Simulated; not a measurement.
# Al2Zn: a trial structure relaxed, part 2 of 2

Where does Al2Zn go from the start given, 3R molybdenite type (R3m, No. 160)?

DFT PBE, scalar-relativistic, plane waves, PAW. Earlier steps stand in the parts before.

### Step 4. Full relaxation

File input.yaml:

```yaml
crystal:
  lattice:
    - [1.4700784662, 0.8487501982, 6.5521084603]
    - [-1.4700784662, 0.8487501982, 6.5521084603]
    - [0.0, -1.6975003964, 6.5521084603]
  atoms:
    - { symbol: Al, position: [0.2242605514, 0.2242605514, 0.2242605514] }
    - { symbol: Al, position: [0.44259125, 0.44259125, 0.44259125] }
    - { symbol: Zn, position: [0.9998481985, 0.9998481985, 0.9998481985] }
basis:
  ecutwfc: 420
kpoints:
  mp_grid: { grid: [18, 18, 18] }
hamiltonian:
  xc: pbe
scf:
  occupations: { method: gaussian, width: 0.1 }
output:
  forces: true
  stress: true
  eigenvalues: true
relax:
  adjacent_minimum: "off"
  f_tol: 0.01
  max_steps: 80
  cell: { stress_tol: 0.05 }
```

Launch:

```
> dft run input.yaml --threads 1 --pin off --max-ram 2560MiB --backend cpu --events-out ev --progress --plain --runs-dir out
```

Standard output:

```text
Warning: RAYON_NUM_THREADS=1 ignored (pool sized by the plan → 1); use --threads N
basis.fft_grid_basis auto: the FFT boxes are laid along the combinations [[1, 0, -1], [0, 1, -1], [0, 0, 1]] of the cell's own vectors, 2.940, 2.940 and 6.768 Å long. The dense box has 20×20×48 points. Along the cell's own vectors, as sized, it would have 48×48×48, 5.76 times as many. Of the 6 symmetry operations that the crystal satisfies within crystal.symmetry.tolerance (time reversal apart; of a slab, those that keep its plane) the dense box along the cell's own vectors carries 6, and the one as laid loses 4 of those. basis.fft_grid_basis: typed keeps the cell's own vectors: state it where this run's energies or levels are differenced outside the engine with another run's, or held beside a run that keeps those vectors.
Engine: dft, aarch64-unknown-linux-gnu
Pseudopotentials: kind: paw
Pseudopotential: Al, paw, valence charge 3, recommended cutoff 420 eV (normal), Al.paw
Pseudopotential: Zn, paw, valence charge 12, recommended cutoff 420 eV (normal), Zn.paw
Functional definition: PBE
  parameter kappa = 0.804
  parameter beta = 0.06672455060314922
  exchange = pbe_x(kappa = kappa, mu = beta*pi^2/3)
  correlation = pbe_c(beta = beta)
Crystal: 3 atoms, lattice volume = 49.052 Å³
Basis set: ecut = 420 eV, 951 PW (Γ), FFT grids on a1−a3, a2−a3, a3, exchange–correlation on 40×40×96 points (8 copies of the dense FFT grid, shifted against one another)
Bands: 13, of which v1, the nominal top of the filled ones, is band 9 counted from 1 (8 counted from 0)
Symmetry: 6 space group operations
Space group: R3m (ITA 160), of the structure as read, at distance tolerance 3.7e-5 Å
k-points: 580 of 5832 (time reversal used)
Non-local potential: Al, projectors of the file, l = 0: 2, l = 1: 2, l = 2: 1
Non-local potential: Zn, projectors of the file, l = 0: 2, l = 1: 2, l = 2: 3, l = 3: 1
PAW form: soft (Blöchl's): semilocal exchange-correlation on the pseudo side does not see the compensation charge
PAW one-centre angular grid: Al, 110 points (default); XC on 64 Gauss nodes
PAW one-centre angular grid: Zn, 590 points (default); XC on 64 Gauss nodes
Initial density: superposition of atomic densities (neutral atoms: chi_scale 0, normalization atom), corrected by the library's trained network
Initial wavefunctions: pseudopotential atomic-orbital guess
Functional: x = pbe(κ = 0.804, μ = 0.2195149727645171), c = pbe(β = 0.06672455060314922)
SCF iter   1: F=—  HF=-4393.896579 eV  |F-HF|=—  |Δ(HF+E_count)|=         —  Δρ=1.68e-3  dr2=2.34e-3  ethr=1.77e-3  ⟨swp⟩=5.2  Hψ=45394  notcnv=0
preconditioner: auto → none  [metal: Δε(μ)=0.001 eV  Ē_g=9.667 eV  σ=0.100 eV  W_gap=0.01  n_scr=4 (ndim 8)  ℏωp=22.5 eV  f_vac=0.000  D(μ)=1.08/eV (n_scr^D=4)  sad-step TF]
SCF iter   2: F=—  HF=-4393.895799 eV  |F-HF|=—  |Δ(HF+E_count)|=   7.80e-4  Δρ=1.21e-3  dr2=7.93e-4  ethr=1.30e-5  ⟨swp⟩=2.3  Hψ=15866  notcnv=0
SCF iter   3: F=—  HF=-4393.895751 eV  |F-HF|=—  |Δ(HF+E_count)|=   4.80e-5  Δρ=6.18e-4  dr2=7.22e-4  ethr=4.40e-6  ⟨swp⟩=2.0  Hψ=12092  notcnv=0
SCF iter   4: F=—  HF=-4393.895668 eV  |F-HF|=—  |Δ(HF+E_count)|=   8.33e-5  Δρ=3.63e-4  dr2=2.09e-4  ethr=4.01e-6  ⟨swp⟩=1.9  Hψ=8554  notcnv=0
SCF iter   5: F=—  HF=-4393.895650 eV  |F-HF|=—  |Δ(HF+E_count)|=   1.79e-5  Δρ=1.46e-4  dr2=3.54e-5  ethr=1.16e-6  ⟨swp⟩=1.3  Hψ=7737  notcnv=0
SCF iter   6: F=—  HF=-4393.895651 eV  |F-HF|=—  |Δ(HF+E_count)|=   7.79e-7  Δρ=3.66e-5  dr2=1.16e-6  ethr=1.97e-7  ⟨swp⟩=1.9  Hψ=8375  notcnv=0
SCF iter   7: F=—  HF=-4393.895651 eV  |F-HF|=—  |Δ(HF+E_count)|=   2.96e-7  Δρ=3.65e-5  dr2=3.16e-7  ethr=6.42e-9  ⟨swp⟩=2.0  Hψ=12077  notcnv=0
SCF iter   8: F=-4393.895651 eV  HF=-4393.895651 eV  |F-HF|=2.62e-8  |Δ(HF+E_count)|=   4.14e-8  Δρ=9.93e-6  dr2=2.79e-8  ethr=5.56e-10  ⟨swp⟩=4.8  Hψ=28392  notcnv=0
SCF 1 converged in 8 iterations: F = -4393.895651 eV  dr2 = 2.79e-8
relax step   1: F+E_penalty+E_count = -4393.89565119 eV  Δ(F+E_penalty+E_count) = +0.000e0 eV  max|allowed force component| = 9.164e-2 eV/Å  Δτ_max = 0.0000 Å  P = -0.203 GPa  Ω = 49.052 Å³  (8 SCF iters, dr2 threshold 1.00e-7 eV, accepted)
Crystal: 3 atoms, lattice volume = 48.429 Å³
Basis set: ecut = 420 eV, 953 PW (Γ), FFT grids on a1−a3, a2−a3, a3, exchange–correlation on 40×40×96 points (8 copies of the dense FFT grid, shifted against one another)
Initial density: handed on by an earlier stage of this run
Initial wavefunctions: those handed on with the density
iter 1 solved again at ethr=1.93e-5 eV; its pass at ethr=3.10e-3 eV (dr2=3.48e-3 eV) is discarded
SCF iter   1: F=—  HF=-4393.918551 eV  |F-HF|=—  |Δ(HF+E_count)|=         —  Δρ=1.68e-3  dr2=3.48e-3  ethr=1.93e-5  ⟨swp⟩=1.5  Hψ=55582  notcnv=0
preconditioner: auto → none  [metal: Δε(μ)=0.013 eV  Ē_g=9.700 eV  σ=0.100 eV  W_gap=0.07  n_scr=4 (ndim 8)  ℏωp=22.6 eV  f_vac=0.000  D(μ)=0.99/eV (n_scr^D=4)]
SCF iter   2: F=—  HF=-4393.918827 eV  |F-HF|=—  |Δ(HF+E_count)|=   2.76e-4  Δρ=1.55e-3  dr2=5.89e-3  ethr=1.93e-5  ⟨swp⟩=2.0  Hψ=9349  notcnv=0
SCF iter   3: F=—  HF=-4393.917823 eV  |F-HF|=—  |Δ(HF+E_count)|=   1.00e-3  Δρ=6.19e-4  dr2=3.05e-4  ethr=1.93e-5  ⟨swp⟩=1.8  Hψ=8588  notcnv=0
SCF iter   4: F=—  HF=-4393.917755 eV  |F-HF|=—  |Δ(HF+E_count)|=   6.77e-5  Δρ=2.14e-4  dr2=1.68e-5  ethr=1.69e-6  ⟨swp⟩=1.7  Hψ=12469  notcnv=0
SCF iter   5: F=—  HF=-4393.917758 eV  |F-HF|=—  |Δ(HF+E_count)|=   3.08e-6  Δρ=4.95e-5  dr2=1.92e-6  ethr=9.35e-8  ⟨swp⟩=2.1  Hψ=12069  notcnv=0
SCF iter   6: F=—  HF=-4393.917758 eV  |F-HF|=—  |Δ(HF+E_count)|=   1.12e-7  Δρ=2.46e-5  dr2=1.32e-6  ethr=1.67e-9  ⟨swp⟩=6.6  Hψ=39503  notcnv=0
SCF iter   7: F=-4393.917758 eV  HF=-4393.917758 eV  |F-HF|=5.24e-9  |Δ(HF+E_count)|=   2.24e-7  Δρ=1.23e-5  dr2=5.08e-8  ethr=1.67e-9  ⟨swp⟩=3.2  Hψ=28777  notcnv=0
SCF 2 converged in 7 iterations: F = -4393.917758 eV  dr2 = 5.08e-8
relax step   2: F+E_penalty+E_count = -4393.91775757 eV  Δ(F+E_penalty+E_count) = -2.211e-2 eV  max|allowed force component| = 3.797e-2 eV/Å  Δτ_max = 0.0087 Å  P = +0.283 GPa  Ω = 48.429 Å³  energy of the carried Pulay correction = +2.921e-4 eV  (7 SCF iters, dr2 threshold 3.00e-7 eV, accepted)
Crystal: 3 atoms, lattice volume = 48.859 Å³
iter 1 solved again at ethr=1.56e-4 eV; its pass at ethr=3.10e-3 eV (dr2=2.81e-2 eV) is discarded
SCF iter   1: F=—  HF=-4393.939401 eV  |F-HF|=—  |Δ(HF+E_count)|=         —  Δρ=4.49e-3  dr2=2.84e-2  ethr=1.56e-4  ⟨swp⟩=1.5  Hψ=62097  notcnv=0
preconditioner: auto → none  [metal: Δε(μ)=0.002 eV  Ē_g=9.809 eV  σ=0.100 eV  W_gap=0.01  n_scr=4 (ndim 8)  ℏωp=22.5 eV  f_vac=0.000  D(μ)=0.99/eV (n_scr^D=4)]
SCF iter   2: F=—  HF=-4393.943674 eV  |F-HF|=—  |Δ(HF+E_count)|=   4.27e-3  Δρ=4.17e-3  dr2=6.11e-2  ethr=1.56e-4  ⟨swp⟩=2.9  Hψ=14007  notcnv=0
SCF iter   3: F=—  HF=-4393.933496 eV  |F-HF|=—  |Δ(HF+E_count)|=   1.02e-2  Δρ=1.46e-3  dr2=1.43e-3  ethr=1.56e-4  ⟨swp⟩=1.1  Hψ=12230  notcnv=0  defer=5
SCF iter   4: F=—  HF=-4393.933164 eV  |F-HF|=—  |Δ(HF+E_count)|=   3.32e-4  Δρ=4.35e-4  dr2=7.10e-5  ethr=7.92e-6  ⟨swp⟩=2.2  Hψ=12508  notcnv=0  defer=5
SCF iter   5: F=—  HF=-4393.933102 eV  |F-HF|=—  |Δ(HF+E_count)|=   6.19e-5  Δρ=1.77e-4  dr2=2.71e-5  ethr=3.95e-7  ⟨swp⟩=2.1  Hψ=12571  notcnv=0  defer=5
SCF iter   6: F=—  HF=-4393.933103 eV  |F-HF|=—  |Δ(HF+E_count)|=   1.34e-6  Δρ=1.19e-4  dr2=3.62e-5  ethr=1.51e-7  ⟨swp⟩=2.5  Hψ=11078  notcnv=0  defer=5
SCF iter   7: F=—  HF=-4393.933097 eV  |F-HF|=—  |Δ(HF+E_count)|=   5.76e-6  Δρ=4.60e-5  dr2=5.32e-7  ethr=1.51e-7  ⟨swp⟩=1.8  Hψ=8267  notcnv=0  defer=5
SCF iter   8: F=-4393.933097 eV  HF=-4393.933097 eV  |F-HF|=1.18e-8  |Δ(HF+E_count)|=   5.44e-8  Δρ=1.32e-5  dr2=4.85e-8  ethr=1.67e-9  ⟨swp⟩=7.3  Hψ=42918  notcnv=0
SCF 3 converged in 8 iterations: F = -4393.933097 eV  dr2 = 4.85e-8
relax step   3: F+E_penalty+E_count = -4393.93309721 eV  Δ(F+E_penalty+E_count) = -1.534e-2 eV  max|allowed force component| = 1.629e-1 eV/Å  Δτ_max = 0.0192 Å  P = -0.519 GPa  Ω = 48.859 Å³  energy of the carried Pulay correction = +8.994e-5 eV  (8 SCF iters, dr2 threshold 3.00e-7 eV, accepted)
[... from here on, the SCF cycles and remarks between the steps are left out ...]
relax step   4: F+E_penalty+E_count = -4393.90853647 eV  Δ(F+E_penalty+E_count) = +2.456e-2 eV  max|allowed force component| = 4.159e-1 eV/Å  Δτ_max = 0.0867 Å  P = -0.492 GPa  Ω = 49.095 Å³  energy of the carried Pulay correction = -2.036e-5 eV  (8 SCF iters, dr2 threshold 3.00e-7 eV, rejected (line search))
relax step   5: F+E_penalty+E_count = -4393.93545986 eV  Δ(F+E_penalty+E_count) = -2.363e-3 eV  max|allowed force component| = 2.190e-3 eV/Å  Δτ_max = 0.0258 Å  P = +1.028 GPa  Ω = 47.869 Å³  energy of the carried Pulay correction = +5.580e-4 eV  (11 SCF iters, accepted)
relax step   6: F+E_penalty+E_count = -4393.93767004 eV  Δ(F+E_penalty+E_count) = -2.210e-3 eV  max|allowed force component| = 4.626e-2 eV/Å  Δτ_max = 0.0056 Å  P = -0.241 GPa  Ω = 48.646 Å³  energy of the carried Pulay correction = +1.899e-4 eV  (7 SCF iters, dr2 threshold 3.00e-7 eV, accepted)
relax step   7: F+E_penalty+E_count = -4393.93819238 eV  Δ(F+E_penalty+E_count) = -5.223e-4 eV  max|allowed force component| = 1.078e-3 eV/Å  Δτ_max = 0.0065 Å  P = -0.018 GPa  Ω = 48.502 Å³  energy of the carried Pulay correction = +2.576e-4 eV  (6 SCF iters, dr2 threshold 2.67e-7 eV, accepted)
relax step   8: F+E_penalty+E_count = -4393.93820792 eV  Δ(F+E_penalty+E_count) = -1.554e-5 eV  max|allowed force component| = 7.568e-4 eV/Å  Δτ_max = 0.0002 Å  P = -0.003 GPa  Ω = 48.490 Å³  energy of the carried Pulay correction = +2.633e-4 eV  (6 SCF iters, dr2 threshold 1.24e-8 eV, accepted)
relax step   9: F+E_penalty+E_count = -4393.93873398 eV  Δ(F+E_penalty+E_count) = -5.261e-4 eV  max|allowed force component| = 1.243e-3 eV/Å  Δτ_max = 0.0000 Å  P = +0.020 GPa  Ω = 48.490 Å³  stress off target by 8.61e-2 GPa  SCF on the basis re-selected at this cell (its energy is not comparable with the rows above)  (8 SCF iters)
relax step  10: F+E_penalty+E_count = -4393.93874278 eV  Δ(F+E_penalty+E_count) = -8.804e-6 eV  max|allowed force component| = 6.662e-5 eV/Å  Δτ_max = 0.0003 Å  P = +0.002 GPa  Ω = 48.505 Å³  energy of the carried Pulay correction = -6.992e-6 eV  (5 SCF iters, dr2 threshold 1.85e-8 eV, accepted)
iter 1 solved again at ethr=3.67e-7 eV; its pass at ethr=3.10e-3 eV (dr2=6.60e-5 eV) is discarded
SCF iter   1: F=—  HF=-4393.938736 eV  |F-HF|=—  |Δ(HF+E_count)|=         —  Δρ=3.64e-6  dr2=6.13e-9  ethr=3.67e-7  ⟨swp⟩=2.2  Hψ=61896  notcnv=0
eigensolver tolerance schedule: the retry pair's looser diagonalisation over-reported the residual by 10771.55 of it (diagonalisation noise at an unbounded share of the residual, at the tolerance the schedule requests for it); recorded, not acted on — ethr = c·dr2/N_el stays at c = 1.0e-1
preconditioner: auto → none  [metal: Δε(μ)=0.001 eV  Ē_g=9.767 eV  σ=0.100 eV  W_gap=0.00  n_scr=4 (ndim 8)  ℏωp=22.6 eV  f_vac=0.000  D(μ)=1.09/eV (n_scr^D=4)]
SCF iter   2: F=—  HF=-4393.938751 eV  |F-HF|=—  |Δ(HF+E_count)|=   1.47e-5  Δρ=2.42e-6  dr2=6.25e-9  ethr=3.40e-11  ⟨swp⟩=3.2  Hψ=16305  notcnv=0
SCF iter   3: F=—  HF=-4393.938751 eV  |F-HF|=—  |Δ(HF+E_count)|=  3.80e-10  Δρ=1.55e-6  dr2=3.31e-9  ethr=3.40e-11  ⟨swp⟩=1.8  Hψ=8468  notcnv=0
SCF iter   4: F=—  HF=-4393.938751 eV  |F-HF|=—  |Δ(HF+E_count)|=  4.46e-10  Δρ=9.16e-7  dr2=2.17e-10  ethr=1.84e-11  ⟨swp⟩=1.7  Hψ=8278  notcnv=0
SCF iter   5: F=—  HF=-4393.938751 eV  |F-HF|=—  |Δ(HF+E_count)|=  6.91e-11  Δρ=4.30e-7  dr2=1.13e-10  ethr=1.20e-12  ⟨swp⟩=2.1  Hψ=11371  notcnv=0
SCF iter   6: F=—  HF=-4393.938751 eV  |F-HF|=—  |Δ(HF+E_count)|=  1.55e-11  Δρ=1.75e-7  dr2=3.12e-11  ethr=1.00e-12  ⟨swp⟩=2.5  Hψ=11893  notcnv=0
SCF iter   7: F=-4393.938751 eV  HF=-4393.938751 eV  |F-HF|=4.55e-12  |Δ(HF+E_count)|=  4.55e-12  Δρ=6.37e-8  dr2=4.93e-12  ethr=1.00e-12  ⟨swp⟩=5.0  Hψ=28929  notcnv=0
SCF 11 converged in 7 iterations: F = -4393.938751 eV  dr2 = 4.93e-12
relax step  11: F+E_penalty+E_count = -4393.93875052 eV  Δ(F+E_penalty+E_count) = -7.741e-6 eV  max|allowed force component| = 7.411e-5 eV/Å  Δτ_max = 0.0000 Å  P = +0.002 GPa  Ω = 48.505 Å³  stress off target by 6.62e-3 GPa  SCF on the basis re-selected at this cell (its energy is not comparable with the rows above)  (7 SCF iters)
basis re-selected at this cell: Δ(F+E_penalty+E_count) = -7.741e-6 eV, ΔP = +0.000 GPa vs the last step (what re-selecting the basis moved, of the pressure what is left beyond the Pulay correction that the steps carried, after the strain that the cell walked since its last selection, with what the two solves' SCF thresholds leave and, on support functions, any second-order correction that the steps lacked; it is no measure of the basis error at this ecutwfc). This SCF's stress stands 6.62e-3 GPa from its target on what of the cell is left free (relax.cell.stress_tol is 5.00e-2 GPa) and its largest allowed force component is 7.41e-5 eV/Å (relax.f_tol is 1.00e-2 eV/Å): within both
SCF converged after 7 iterations
Free energy (F): -4393.938751 eV
Harris-Foulkes:  -4393.938751 eV  (|F-HF|=4.55e-12)
Internal energy: -4393.933296 eV  (E = F + TS)
E sigma→0 (E₀):  -4393.936023 eV
Entropy (-TS):   -0.005455 eV (-1.818 meV/atom)
Fermi energy:    8.875212 eV
--- Per-component energies (eV) ---
  E_band       = 50.219967
  E_kinetic    = 176.203112
  E_local      = -2373.006682  (includes V_loc(G=0)·N_el)
  E_nonlocal   = 630.842734
  E_hartree    = 1062.454518
  E_xc         = -217.140471
  E_vxc        = -110.463003  (∫ρ·V_xc dr)
  E_paw        = -2758.988596  (= ΣΔE_a)
  E_vpaw       = -398.264938  (= ΣTr[D̂ρ^β])
  E_aug_tail   = -0.000361  (compensation charges beyond the density's cutoff)
  E_ewald      = -914.297550
  E_smearing   = -0.005455  (= −TS)
  E_closure    = 0.000000  (closes the sum)
  Σ components = -4393.938751   (vs F -4393.938751, Δ=0.00e0)
--- Forces (eV/Å), atoms counted from 1 ---
  atom   1  Al     0.00000000    -0.00000000    -0.00001761
  atom   2  Al     0.00000000     0.00000000     0.00007408
  atom   3  Zn     0.00000000     0.00000000    -0.00005657
  max |Σ_I F_I| component: 9.57e-8 eV/Å
--- Stress (GPa, compression-positive) ---
        0.000081      -0.000000      -0.000000
       -0.000000       0.000081      -0.000000
       -0.000000      -0.000000       0.006624
  P = ⅓ Tr σ = 0.0023 GPa (0.023 kbar)
--- Band table (eV; the first three rows and the last of 580) ---
  k-point 0: bands = ["-2.0418", "0.6211", "0.8991", "1.3568", "1.3568", "1.6598", "1.6598", "1.7502", "9.9066", "10.5234", "20.4780", "20.4780", "20.7846"]
  k-point 1: bands = ["-1.9645", "0.6600", "0.9369", "1.3484", "1.3722", "1.6567", "1.6814", "1.8053", "9.9191", "10.6542", "18.9121", "19.5672", "20.4073"]
  k-point 2: bands = ["-1.7335", "0.7722", "1.0166", "1.3280", "1.4170", "1.6479", "1.7413", "2.0109", "9.9931", "11.0070", "16.8332", "18.4728", "18.6292"]
  k-point 579: bands = ["-1.4650", "-1.0301", "0.9409", "1.3568", "1.3568", "1.6598", "1.6598", "4.7449", "5.3371", "16.1272", "17.0224", "20.4030", "20.4030"]
--- Relaxed structure (9 steps of the walk, 8 accepted, 2 SCFs on fresh bases) ---
  F+E_penalty+E_count = -4393.93875052 eV   max|allowed force component| = 7.411e-5 eV/Å   (the final SCF, on the basis selected at the relaxed cell)
  cell:  # Å, volume = 48.5047 Å³
    - [1.4163478700532832, 0.8177288240414163, 6.9799646392080215]
    - [-1.4163478700532832, 0.8177288240414163, 6.9799646392080215]
    - [4.153301096070986e-33, -1.6354576480828313, 6.9799646392080215]
  atoms:
    - { symbol: Al, position: [0.2236275804118143, 0.2236275804118143, 0.2236275804118143] }
    - { symbol: Al, position: [0.4434714934813265, 0.4434714934813265, 0.4434714934813265] }
    - { symbol: Zn, position: [0.9996009260068595, 0.9996009260068595, 0.9996009260068593] }
```

It took 10 min on 1 thread of Arm Neoverse V1, shared host; peak memory 0.73 GiB.

Step by step:

```
step  energy from step 1 (eV/cell)  largest force component (eV/Å)  pressure (GPa)  volume (Å³)
   1                        0.0000                          0.0916           -0.20        49.05
   2                       -0.0221                          0.0380            0.28        48.43
   3                       -0.0374                          0.1629           -0.52        48.86
   4                       -0.0129                          0.4159           -0.49        49.10
   5                       -0.0398                          0.0022            1.03        47.87
   6                       -0.0420                          0.0463           -0.24        48.65
   7                       -0.0425                          0.0011           -0.02        48.50
   8                       -0.0426                          0.0008            0.00        48.49
   9                       -0.0431                          0.0012            0.02        48.49
  10                       -0.0431                          0.0001            0.00        48.50
  11                       -0.0431                          0.0001            0.00        48.50
```

Step 1 is the start. Steps 9, 11 each repeat the geometry before them on a plane-wave basis chosen anew, so the energy can jump there without any move. Step 4 was tried and not accepted.

Lengths and angles in the start's conventional setting:

|  | before | after | change |
| --- | --- | --- | --- |
| a (Å) | 2.940 | 2.833 | -3.7 % |
| b (Å) | 2.940 | 2.833 | -3.7 % |
| c (Å) | 19.656 | 20.940 | +6.5 % |
| volume (Å³/atom) | 16.35 | 16.17 | -1.1 % |
| shortest distance (Å) | 2.732 | 2.813 | +3.0 % |
| space group (0.01 Å) | R3m | R3m | same |

Forces and stress were held to the start's 6 operations: a distortion of lower symmetry was not tested.

### Step 5. Results

This closing draws on all 2 parts. Changes of volume or cell count from the first structure of part 1.

Formation energies count from the elements, computed with the same settings in runs not shown here.

| quantity | value |
| --- | --- |
| cell (conventional) | a = 2.833 Å, b = 2.833 Å, c = 20.940 Å, α = 90.00°, β = 90.00°, γ = 120.00° |
| space group | R3m (No. 160) |
| volume | 16.17 Å³/atom |
| gap on the mesh | none (metal) |
| formation energy from the elements | +0.034 eV/atom |

What this shows: The space group stayed R3m, and from the first guess the volume went from 14.95 to 16.17 Å³/atom. The formation energy of +0.03 eV/atom is positive, so the elements lie lower than this structure; another structure of the compound can lie lower.
